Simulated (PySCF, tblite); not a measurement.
# C2H7NPb: diradical character, part 3 of 4

tblite 0.8.0 and PySCF 2.14.0. Atoms count from 0. The steps go on from the part before.

## Step 11: Diradical character: CASSCF and SC-NEVPT2/def2-SVP (2,2), geometry of multiplicity 1

The job: settings as JSON, then the geometry in Å.

```
{"job": {"kind": "cas", "basis": "def2-SVP", "active": "magnetic"}, "charge": 0, "high_spin_multiplicity": 3}
Pb     1.555012     1.434013    -1.675291
N      0.080045     0.097844    -0.290760
C     -1.109237     0.631881     0.290244
C      0.331322    -1.276252     0.000727
H      2.307016     1.783867     0.009450
H     -1.078808     0.541979     1.393422
H     -2.000622     0.067992    -0.048932
H     -1.232367     1.689731     0.022654
H      1.302539    -1.589135    -0.405153
H      0.315478    -1.461269     1.091882
H     -0.459529    -1.915309    -0.440369
```

Method: CASSCF and SC-NEVPT2/def2-SVP spin states, gas phase.

The log of the run:

```text
start orbitals: natural orbitals of the high-spin HF determinant (converged)
active space: 2 electrons in 2 orbitals, 23 closed; orbitals optimised for multiplicities 3 1
macro   0  E = -325.9237779680  dE =  0.000e+00  |g| = 1.845e-02
macro   1  E = -325.9238683890  dE = -9.042e-05  |g| = 7.674e-03
macro   2  E = -325.9238801971  dE = -1.181e-05  |g| = 3.244e-03
macro   3  E = -325.9238817862  dE = -1.589e-06  |g| = 1.118e-03
macro   4  E = -325.9238820558  dE = -2.696e-07  |g| = 4.060e-04
macro   5  E = -325.9238821757  dE = -1.199e-07  |g| = 3.306e-04
macro   6  E = -325.9238822453  dE = -6.958e-08  |g| = 3.003e-04
macro   7  E = -325.9238822842  dE = -3.883e-08  |g| = 1.551e-04
CASSCF converged, mean energy = -325.9238822842
2S+1 = 3  root 0  E(CAS) = -325.92415243  E(NEVPT2) = -326.46334648  occupations 1.000 1.000
2S+1 = 1  root 0  E(CAS) = -325.92361214  E(NEVPT2) = -326.46346447  occupations 1.003 0.997
2S+1 = 1  root 1  E(CAS) = -325.77413204  E(NEVPT2) = -326.56280802  occupations 2.000 0.000
2S+1 = 1  root 2  E(CAS) = -325.52608424  E(NEVPT2) = -326.15732464  occupations 2.000 0.000
D(spin-spin) = -0.0550 cm-1, E/D = 0.190
```

It took 4.3 s on 1 thread of Arm Neoverse V1, shared host; peak memory 0.56 GiB.

J and the spin gap of this run are not to be taken as properties: root 1 of multiplicity 1 falls 62 kcal/mol below the states compared once NEVPT2 is added, so the orbitals were not made for the lowest state.

## Step 12: Diradical character: CASSCF and SC-NEVPT2/def2-SVP (2,2), geometry of multiplicity 1

The job, as its differences from that of step 11:

```diff
@@ -1,2 +1,2 @@
-{"job": {"kind": "cas", "basis": "def2-SVP", "active": "magnetic"}, "charge": 0, "high_spin_multiplicity": 3}
+{"job": {"kind": "cas", "basis": "def2-SVP", "active": "natural", "max": 6, "thr": 0.006, "orbitals": "low"}, "charge": 0, "high_spin_multiplicity": 3}
 Pb     1.555012     1.434013    -1.675291
```

Method: CASSCF and SC-NEVPT2/def2-SVP spin states, gas phase.

The log of the run:

```text
start orbitals: natural orbitals of the high-spin HF determinant (converged)
active space: 2 electrons in 2 orbitals, 23 closed; orbitals optimised for multiplicities 1
macro   0  E = -325.9234451458  dE =  0.000e+00  |g| = 2.361e-02
macro   1  E = -325.9236088184  dE = -1.637e-04  |g| = 9.373e-03
macro   2  E = -325.9236259531  dE = -1.713e-05  |g| = 3.366e-03
macro   3  E = -325.9236289965  dE = -3.043e-06  |g| = 1.580e-03
macro   4  E = -325.9236295638  dE = -5.672e-07  |g| = 7.158e-04
macro   5  E = -325.9236299507  dE = -3.869e-07  |g| = 6.569e-04
macro   6  E = -325.9236301706  dE = -2.199e-07  |g| = 5.073e-04
macro   7  E = -325.9236302465  dE = -7.597e-08  |g| = 2.074e-04
CASSCF converged, mean energy = -325.9236302465
2S+1 = 3  root 0  E(CAS) = -325.92410327  E(NEVPT2) = -326.46317205  occupations 1.000 1.000
2S+1 = 1  root 0  E(CAS) = -325.92363025  E(NEVPT2) = -326.46331093  occupations 1.004 0.996
2S+1 = 1  root 1  E(CAS) = -325.77367871  E(NEVPT2) = -326.56306501  occupations 2.000 0.000
2S+1 = 1  root 2  E(CAS) = -325.52502902  E(NEVPT2) = -326.16275616  occupations 2.000 0.000
D(spin-spin) = -0.0552 cm-1, E/D = 0.189
```

It took 2.2 s on 1 thread of Arm Neoverse V1, shared host; peak memory 0.56 GiB.

J and the spin gap of this run are not to be taken as properties: root 1 of multiplicity 1 falls 63 kcal/mol below the states compared once NEVPT2 is added, so the orbitals were not made for the lowest state; the orbitals were optimised for multiplicity 1 alone, so the other state lies too high.

## Step 13: Diradical character: HF/def2-SVP, geometry of multiplicity 1

The job, as its differences from that of step 12:

```diff
@@ -1,2 +1,2 @@
-{"job": {"kind": "cas", "basis": "def2-SVP", "active": "natural", "max": 6, "thr": 0.006, "orbitals": "low"}, "charge": 0, "high_spin_multiplicity": 3}
+{"job": {"kind": "bs", "xc": "HF", "basis": "def2-SVP", "rks": true, "grid": 1}, "charge": 0, "high_spin_multiplicity": 3}
 Pb     1.555012     1.434013    -1.675291
```

With the program's defaults for keys left out, this is: HF/def2-SVP high-spin, broken-symmetry and restricted single points, gas phase.

The log of the run:

```text
high-spin state, multiplicity 3
final grid: 85992 points
cycle   1  E = -324.5348727510  dE = -2.292e+01  |g| = 1.312e+00  |ddm| = 9.320e+00
cycle   2  E = -324.6609003754  dE = -1.260e-01  |g| = 1.180e+00  |ddm| = 8.393e+00
cycle   3  E = -325.8052987816  dE = -1.144e+00  |g| = 3.410e-01  |ddm| = 7.749e+00
cycle   4  E = -325.9030251512  dE = -9.773e-02  |g| = 1.246e-01  |ddm| = 4.543e-01
cycle   5  E = -325.9229438552  dE = -1.992e-02  |g| = 6.530e-02  |ddm| = 1.949e-01
cycle   6  E = -325.9310773023  dE = -8.133e-03  |g| = 2.212e-02  |ddm| = 1.635e-01
cycle   7  E = -325.9321056804  dE = -1.028e-03  |g| = 8.557e-03  |ddm| = 5.905e-02
cycle   8  E = -325.9322680212  dE = -1.623e-04  |g| = 4.311e-03  |ddm| = 2.230e-02
cycle   9  E = -325.9323283591  dE = -6.034e-05  |g| = 2.427e-03  |ddm| = 1.551e-02
cycle  10  E = -325.9323574206  dE = -2.906e-05  |g| = 1.316e-03  |ddm| = 1.314e-02
cycle  11  E = -325.9323686220  dE = -1.120e-05  |g| = 6.859e-04  |ddm| = 9.976e-03
cycle  12  E = -325.9323715096  dE = -2.888e-06  |g| = 3.133e-04  |ddm| = 5.806e-03
cycle  13  E = -325.9323720019  dE = -4.923e-07  |g| = 1.459e-04  |ddm| = 2.526e-03
cycle  14  E = -325.9323720745  dE = -7.268e-08  |g| = 5.699e-05  |ddm| = 9.129e-04
cycle  15  E = -325.9323720832  dE = -8.678e-09  |g| = 2.760e-05  |ddm| = 2.037e-04
converged SCF energy = -325.9323720832

broken-symmetry state, M_S = 0, start: spins of the second site flipped
final grid: 41448 points
cycle   1  E = -325.9311187904  dE = -7.521e-03  |g| = 3.356e-02  |ddm| = 1.386e-01
cycle   2  E = -325.9322964803  dE = -1.178e-03  |g| = 1.662e-02  |ddm| = 5.336e-02
cycle   3  E = -325.9327813772  dE = -4.849e-04  |g| = 7.442e-03  |ddm| = 4.088e-02
cycle   4  E = -325.9329123393  dE = -1.310e-04  |g| = 3.781e-03  |ddm| = 2.263e-02
cycle   5  E = -325.9329467956  dE = -3.446e-05  |g| = 1.514e-03  |ddm| = 1.275e-02
cycle   6  E = -325.9329576524  dE = -1.086e-05  |g| = 8.052e-04  |ddm| = 8.795e-03
cycle   7  E = -325.9329613705  dE = -3.718e-06  |g| = 4.390e-04  |ddm| = 5.788e-03
cycle   8  E = -325.9329625202  dE = -1.150e-06  |g| = 2.102e-04  |ddm| = 3.684e-03
cycle   9  E = -325.9329627571  dE = -2.369e-07  |g| = 7.587e-05  |ddm| = 1.757e-03
cycle  10  E = -325.9329627810  dE = -2.385e-08  |g| = 3.500e-05  |ddm| = 4.486e-04
cycle  11  E = -325.9329627862  dE = -5.202e-09  |g| = 1.110e-05  |ddm| = 2.255e-04
converged SCF energy = -325.9329627862

<S^2> high spin = 2.0241, broken symmetry = 1.0318
E(HS) - E(BS) = 129.64 cm-1
J_noodleman = -129.64 cm-1
J_unprojected = -64.82 cm-1
J_yamaguchi = -130.64 cm-1

restricted closed-shell singlet
final grid: 41448 points
cycle   1  E = -325.8326846213  dE = -5.920e-02  |g| = 5.687e-01  |ddm| = 1.378e+00
cycle   2  E = -325.8645060812  dE = -3.182e-02  |g| = 4.425e-01  |ddm| = 8.934e-01
cycle   3  E = -325.9081166494  dE = -4.361e-02  |g| = 1.395e-02  |ddm| = 3.647e-01
cycle   4  E = -325.9082179809  dE = -1.013e-04  |g| = 5.130e-03  |ddm| = 3.082e-02
cycle   5  E = -325.9082308819  dE = -1.290e-05  |g| = 1.670e-03  |ddm| = 1.105e-02
cycle   6  E = -325.9082331121  dE = -2.230e-06  |g| = 4.801e-04  |ddm| = 5.240e-03
cycle   7  E = -325.9082334603  dE = -3.482e-07  |g| = 1.921e-04  |ddm| = 2.027e-03
cycle   8  E = -325.9082335294  dE = -6.911e-08  |g| = 6.753e-05  |ddm| = 1.046e-03
cycle   9  E = -325.9082335385  dE = -9.108e-09  |g| = 2.709e-05  |ddm| = 3.688e-04
converged SCF energy = -325.9082335385
```

It took 2.8 s on 1 thread of Arm Neoverse V1, shared host; peak memory 0.56 GiB.

From this job:

| quantity | value |
| --- | --- |
| J (Yamaguchi) | -131 cm⁻¹ |
| low less high spin, projected | -0.8 kcal/mol |
| closed shell less high spin (no spin gap: the broken-symmetry state lies far lower) | 15.1 kcal/mol |

## Step 14: Diradical character: PBE/def2-SVP, geometry of multiplicity 1

The job, as its differences from that of step 13:

```diff
@@ -1,2 +1,2 @@
-{"job": {"kind": "bs", "xc": "HF", "basis": "def2-SVP", "rks": true, "grid": 1}, "charge": 0, "high_spin_multiplicity": 3}
+{"job": {"kind": "bs", "xc": "PBE", "basis": "def2-SVP", "rks": true, "grid": 1}, "charge": 0, "high_spin_multiplicity": 3}
 Pb     1.555012     1.434013    -1.675291
```

Method: PBE/def2-SVP high-spin, broken-symmetry and restricted single points, gas phase.

The log of the run:

```text
high-spin state, multiplicity 3
final grid: 41448 points
cycle   1  E = -327.6897081254  dE = -2.792e-02  |g| = 1.727e-01  |ddm| = 8.305e-01
cycle   2  E = -327.5757238923  dE =  1.140e-01  |g| = 4.584e-01  |ddm| = 7.845e-01
cycle   3  E = -327.7083267354  dE = -1.326e-01  |g| = 5.234e-02  |ddm| = 5.484e-01
cycle   4  E = -327.7099501804  dE = -1.623e-03  |g| = 1.661e-02  |ddm| = 8.873e-02
cycle   5  E = -327.7101260349  dE = -1.759e-04  |g| = 3.361e-03  |ddm| = 2.382e-02
cycle   6  E = -327.7101325467  dE = -6.512e-06  |g| = 1.272e-03  |ddm| = 6.334e-03
cycle   7  E = -327.7101335857  dE = -1.039e-06  |g| = 5.393e-04  |ddm| = 3.104e-03
cycle   8  E = -327.7101338874  dE = -3.017e-07  |g| = 2.766e-04  |ddm| = 1.716e-03
cycle   9  E = -327.7101339535  dE = -6.612e-08  |g| = 3.071e-05  |ddm| = 4.874e-04
cycle  10  E = -327.7101339541  dE = -5.782e-10  |g| = 1.718e-05  |ddm| = 9.384e-05
converged SCF energy = -327.7101339541

broken-symmetry state, M_S = 0, start: spins of the second site flipped
final grid: 41448 points
cycle   1  E = -327.6451734400  dE =  6.243e-02  |g| = 3.385e-01  |ddm| = 1.139e+00
cycle   2  E = -325.4853376737  dE =  2.160e+00  |g| = 1.602e+00  |ddm| = 2.123e+00
cycle   3  E = -327.6468278993  dE = -2.161e+00  |g| = 3.154e-01  |ddm| = 1.647e+00
cycle   4  E = -327.6982323571  dE = -5.140e-02  |g| = 1.736e-01  |ddm| = 1.154e+00
cycle   5  E = -327.6415468403  dE =  5.669e-02  |g| = 3.125e-01  |ddm| = 1.158e+00
cycle   6  E = -327.6449336612  dE = -3.387e-03  |g| = 3.057e-01  |ddm| = 2.315e-02
cycle   7  E = -327.6473250226  dE = -2.391e-03  |g| = 3.000e-01  |ddm| = 1.161e-02
cycle   8  E = -327.6468086754  dE =  5.163e-04  |g| = 3.013e-01  |ddm| = 1.907e-03
cycle   9  E = -327.6626105925  dE = -1.580e-02  |g| = 2.606e-01  |ddm| = 6.555e-02
cycle  10  E = -327.6802516411  dE = -1.764e-02  |g| = 2.444e-01  |ddm| = 1.149e+00
[... 15 cycles left out ...]
cycle  26  E = -327.1426309957  dE =  7.590e-04  |g| = 7.221e-01  |ddm| = 2.079e-03
cycle  27  E = -327.1424945324  dE =  1.365e-04  |g| = 7.223e-01  |ddm| = 9.301e-03
cycle  28  E = -327.2128372602  dE = -7.034e-02  |g| = 9.427e-01  |ddm| = 1.840e+00
cycle  29  E = -327.5679166003  dE = -3.551e-01  |g| = 4.787e-01  |ddm| = 5.408e-01
cycle  30  E = -327.7001528812  dE = -1.322e-01  |g| = 1.799e-01  |ddm| = 5.553e-01
cycle  31  E = -327.1354654174  dE =  5.647e-01  |g| = 7.249e-01  |ddm| = 1.597e+00
cycle  32  E = -327.1333045960  dE =  2.161e-03  |g| = 7.279e-01  |ddm| = 4.733e-02
cycle  33  E = -327.1313348473  dE =  1.970e-03  |g| = 7.286e-01  |ddm| = 8.735e-03
cycle  34  E = -327.1382369771  dE = -6.902e-03  |g| = 7.236e-01  |ddm| = 2.473e-02
cycle  35  E = -327.1423320416  dE = -4.095e-03  |g| = 7.201e-01  |ddm| = 1.759e-02
SCF not converged, last energy = -327.1423320416
restart with level shift 0.3
final grid: 41448 points
cycle   1  E = -327.7092270007  dE = -1.626e-03  |g| = 1.382e-02  |ddm| = 6.260e-02
cycle   2  E = -327.7095353417  dE = -3.083e-04  |g| = 6.688e-03  |ddm| = 2.927e-02
cycle   3  E = -327.7096388614  dE = -1.035e-04  |g| = 4.178e-03  |ddm| = 1.777e-02
cycle   4  E = -327.7096748718  dE = -3.601e-05  |g| = 2.099e-03  |ddm| = 1.020e-02
cycle   5  E = -327.7096905830  dE = -1.571e-05  |g| = 1.405e-03  |ddm| = 7.161e-03
cycle   6  E = -327.7096985698  dE = -7.987e-06  |g| = 1.021e-03  |ddm| = 4.836e-03
cycle   7  E = -327.7097045622  dE = -5.992e-06  |g| = 9.287e-04  |ddm| = 4.027e-03
cycle   8  E = -327.7097107318  dE = -6.170e-06  |g| = 9.980e-04  |ddm| = 3.877e-03
cycle   9  E = -327.7097183164  dE = -7.585e-06  |g| = 1.227e-03  |ddm| = 4.299e-03
cycle  10  E = -327.7097284339  dE = -1.012e-05  |g| = 1.451e-03  |ddm| = 4.891e-03
...
cycle  60  E = -327.7247531874  dE = -9.874e-05  |g| = 7.168e-03  |ddm| = 8.877e-03
cycle  61  E = -327.7247789546  dE = -2.577e-05  |g| = 5.997e-03  |ddm| = 4.911e-03
cycle  62  E = -327.7248022722  dE = -2.332e-05  |g| = 4.084e-03  |ddm| = 4.822e-03
cycle  63  E = -327.7247884125  dE =  1.386e-05  |g| = 7.308e-03  |ddm| = 5.654e-03
cycle  64  E = -327.7247948875  dE = -6.475e-06  |g| = 7.183e-03  |ddm| = 2.965e-03
cycle  65  E = -327.7247915969  dE =  3.291e-06  |g| = 8.025e-03  |ddm| = 2.824e-03
cycle  66  E = -327.7247959863  dE = -4.389e-06  |g| = 7.943e-03  |ddm| = 2.133e-03
cycle  67  E = -327.7248000679  dE = -4.082e-06  |g| = 7.814e-03  |ddm| = 2.012e-03
cycle  68  E = -327.7248421231  dE = -4.206e-05  |g| = 1.995e-03  |ddm| = 8.465e-03
cycle  69  E = -327.7248499226  dE = -7.800e-06  |g| = 1.196e-03  |ddm| = 3.990e-03
cycle  70  E = -327.7248549796  dE = -5.057e-06  |g| = 8.982e-04  |ddm| = 3.541e-03
SCF not converged, last energy = -327.7248549796

<S^2> high spin = 2.0038, broken symmetry = 0.3787
E(HS) - E(BS) = 3230.89 cm-1
J_noodleman = -3230.89 cm-1
J_unprojected = -1615.45 cm-1
J_yamaguchi = -1988.12 cm-1

restricted closed-shell singlet
final grid: 41448 points
cycle   1  E = -325.3431395399  dE =  2.292e+00  |g| = 2.323e+00  |ddm| = 3.039e+00
cycle   2  E = -310.8337410824  dE =  1.451e+01  |g| = 6.965e+00  |ddm| = 7.693e+00
cycle   3  E = -325.8537809121  dE = -1.502e+01  |g| = 2.681e+00  |ddm| = 6.274e+00
cycle   4  E = -327.3097468200  dE = -1.456e+00  |g| = 1.119e+00  |ddm| = 1.898e+00
cycle   5  E = -327.5346310384  dE = -2.249e-01  |g| = 8.671e-01  |ddm| = 1.203e+00
cycle   6  E = -327.6889257478  dE = -1.543e-01  |g| = 3.115e-01  |ddm| = 5.819e-01
cycle   7  E = -327.1422359230  dE =  5.467e-01  |g| = 1.015e+00  |ddm| = 2.284e+00
cycle   8  E = -327.7082947008  dE = -5.661e-01  |g| = 1.853e-01  |ddm| = 2.278e+00
cycle   9  E = -327.0866315905  dE =  6.217e-01  |g| = 1.085e+00  |ddm| = 2.288e+00
cycle  10  E = -327.0849514971  dE =  1.680e-03  |g| = 1.089e+00  |ddm| = 2.165e-02
[... 15 cycles left out ...]
cycle  26  E = -327.6909504804  dE = -1.304e-01  |g| = 3.086e-01  |ddm| = 7.581e-01
cycle  27  E = -327.1370826117  dE =  5.539e-01  |g| = 1.021e+00  |ddm| = 2.267e+00
cycle  28  E = -327.1460824296  dE = -9.000e-03  |g| = 1.011e+00  |ddm| = 9.558e-02
cycle  29  E = -327.7110762616  dE = -5.650e-01  |g| = 1.467e-01  |ddm| = 2.279e+00
cycle  30  E = -327.0658904656  dE =  6.452e-01  |g| = 1.112e+00  |ddm| = 2.288e+00
cycle  31  E = -327.0453127585  dE =  2.058e-02  |g| = 1.133e+00  |ddm| = 6.466e-02
cycle  32  E = -327.0393483035  dE =  5.964e-03  |g| = 1.140e+00  |ddm| = 2.455e-02
cycle  33  E = -327.0459918188  dE = -6.644e-03  |g| = 1.135e+00  |ddm| = 3.003e-02
cycle  34  E = -327.0695990901  dE = -2.361e-02  |g| = 1.106e+00  |ddm| = 5.858e-02
cycle  35  E = -327.1297368263  dE = -6.014e-02  |g| = 1.040e+00  |ddm| = 1.398e-01
SCF not converged, last energy = -327.1297368263
restart with level shift 0.3
final grid: 41448 points
cycle   1  E = -327.6122382079  dE =  2.304e-02  |g| = 6.927e-01  |ddm| = 1.223e+00
cycle   2  E = -327.5591451263  dE =  5.309e-02  |g| = 8.746e-01  |ddm| = 1.197e+00
cycle   3  E = -327.6962262855  dE = -1.371e-01  |g| = 2.944e-01  |ddm| = 4.199e-01
cycle   4  E = -327.7159821804  dE = -1.976e-02  |g| = 9.424e-02  |ddm| = 1.977e-01
cycle   5  E = -327.7185147287  dE = -2.533e-03  |g| = 2.514e-02  |ddm| = 9.502e-02
cycle   6  E = -327.7187864449  dE = -2.717e-04  |g| = 9.964e-03  |ddm| = 3.867e-02
cycle   7  E = -327.7188467114  dE = -6.027e-05  |g| = 5.815e-03  |ddm| = 1.914e-02
cycle   8  E = -327.7188677937  dE = -2.108e-05  |g| = 4.035e-03  |ddm| = 1.129e-02
cycle   9  E = -327.7188777680  dE = -9.974e-06  |g| = 2.978e-03  |ddm| = 7.497e-03
cycle  10  E = -327.7188838143  dE = -6.046e-06  |g| = 2.256e-03  |ddm| = 5.687e-03
...
cycle  60  E = -327.7207520433  dE = -5.089e-04  |g| = 4.369e-02  |ddm| = 2.488e-02
cycle  61  E = -327.7209376996  dE = -1.857e-04  |g| = 4.377e-02  |ddm| = 1.939e-02
cycle  62  E = -327.7210752045  dE = -1.375e-04  |g| = 4.332e-02  |ddm| = 1.582e-02
cycle  63  E = -327.7211715039  dE = -9.630e-05  |g| = 4.308e-02  |ddm| = 1.276e-02
cycle  64  E = -327.7212986811  dE = -1.272e-04  |g| = 4.106e-02  |ddm| = 1.118e-02
cycle  65  E = -327.7213969719  dE = -9.829e-05  |g| = 3.958e-02  |ddm| = 9.696e-03
cycle  66  E = -327.7215585820  dE = -1.616e-04  |g| = 3.524e-02  |ddm| = 1.064e-02
cycle  67  E = -327.7216183890  dE = -5.981e-05  |g| = 3.485e-02  |ddm| = 9.031e-03
cycle  68  E = -327.7216769368  dE = -5.855e-05  |g| = 3.366e-02  |ddm| = 7.733e-03
cycle  69  E = -327.7217227678  dE = -4.583e-05  |g| = 3.305e-02  |ddm| = 6.313e-03
cycle  70  E = -327.7217559243  dE = -3.316e-05  |g| = 3.263e-02  |ddm| = 5.365e-03
SCF not converged, last energy = -327.7217559243
```

Run time: 1.8 min. Hardware: 1 thread of Arm Neoverse V1, shared host; peak memory 0.56 GiB.

Diagnosis: the SCF of the broken-symmetry state did not converge, so J is no result here.

(Continued in part 4 of 4.)
